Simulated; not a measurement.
**La2AsN: a single-point run**

The task is a single-point run on La2AsN. The structure is shown as the input types it. The cell is built on a prototype (ordering on rocksalt) and needn't be the phase found in nature.

Program: an electronic-structure code. Level of theory: density functional or hybrid calculation with the settings of its input, plane waves (as first typed). These are calculated values, not measurements.

**1. The starting structure**

The structure is trigonal, space group R-3m (No. 166). Conventional cell: a = 4.028 Å, b = 4.028 Å, c = 20.213 Å, α = 90.00°, β = 90.00°, γ = 120.00°. Around N (site symmetry -3m) lie 6 La at 2.74 Å. Around As (site symmetry -3m) lie 6 La at 3.02 Å. Around La (site symmetry 3m) lie 3 N at 2.74 Å and 3 As at 3.02 Å.

As a file:

```
N As La
1.0
     2.01416    1.16288    6.73759
    -2.01416    1.16288    6.73759
     0.00000   -2.32576    6.73759
N As La
1 1 2
Direct
  0.00000 0.00000 0.00000
  0.50000 0.50000 0.50000
  0.26163 0.26163 0.26163
  0.73837 0.73837 0.73837
```

**2. The calculation**

Input file input.yaml:

```yaml
crystal:
  lattice:
    - [2.0141631472, 1.1628776352, 6.737592067]
    - [-2.0141631472, 1.1628776352, 6.737592067]
    - [0.0, -2.3257552705, 6.737592067]
  atoms:
    - { symbol: "N", position: [1.0, 0.0, 0.0] }
    - { symbol: As, position: [0.5, 0.5, 0.5] }
    - { symbol: La, position: [0.2616332904, 0.2616332904, 0.2616332904] }
    - { symbol: La, position: [0.7383667096, 0.7383667096, 0.7383667096] }
kpoints:
  mp_grid: { grid: [6, 6, 6] }
hamiltonian:
  xc: pbesol
scf:
  occupations: { method: fermi_dirac, width: 0.02 }
  n_extra_bands: 5
  max_iter: 86
output:
  forces: true
  stress: true
  eigenvalues: true
basis:
  ecutwfc: 40
```

Run with:

```sh
$ dft run input.yaml --threads 4 --pin off --max-ram 3686MiB --backend cpu --events-out ev --progress --plain --runs-dir out
```

**Question.** How will this run end, and is anything wrong with its input?

The program finished normally, with warnings (cutoff below recommended). It gives a pressure of -1761 GPa and a largest force of 13.7 eV/Å, which is large.

In the input, basis.ecutwfc is 40. With so few plane waves the basis is incomplete by a wide margin. The potentials' recommended cutoff is 420 eV.

The test: delete basis.ecutwfc (the default then holds).

Timing: of two timed runs behind this (inputs of 4 atoms), the shorter took 0.88 s of wall time and the longer 2.2 s, on 4 threads of Arm Neoverse V1. For example: PBEsol single point, 2.2 s. The hosts were shared, so the times are rough. The program was a development build.
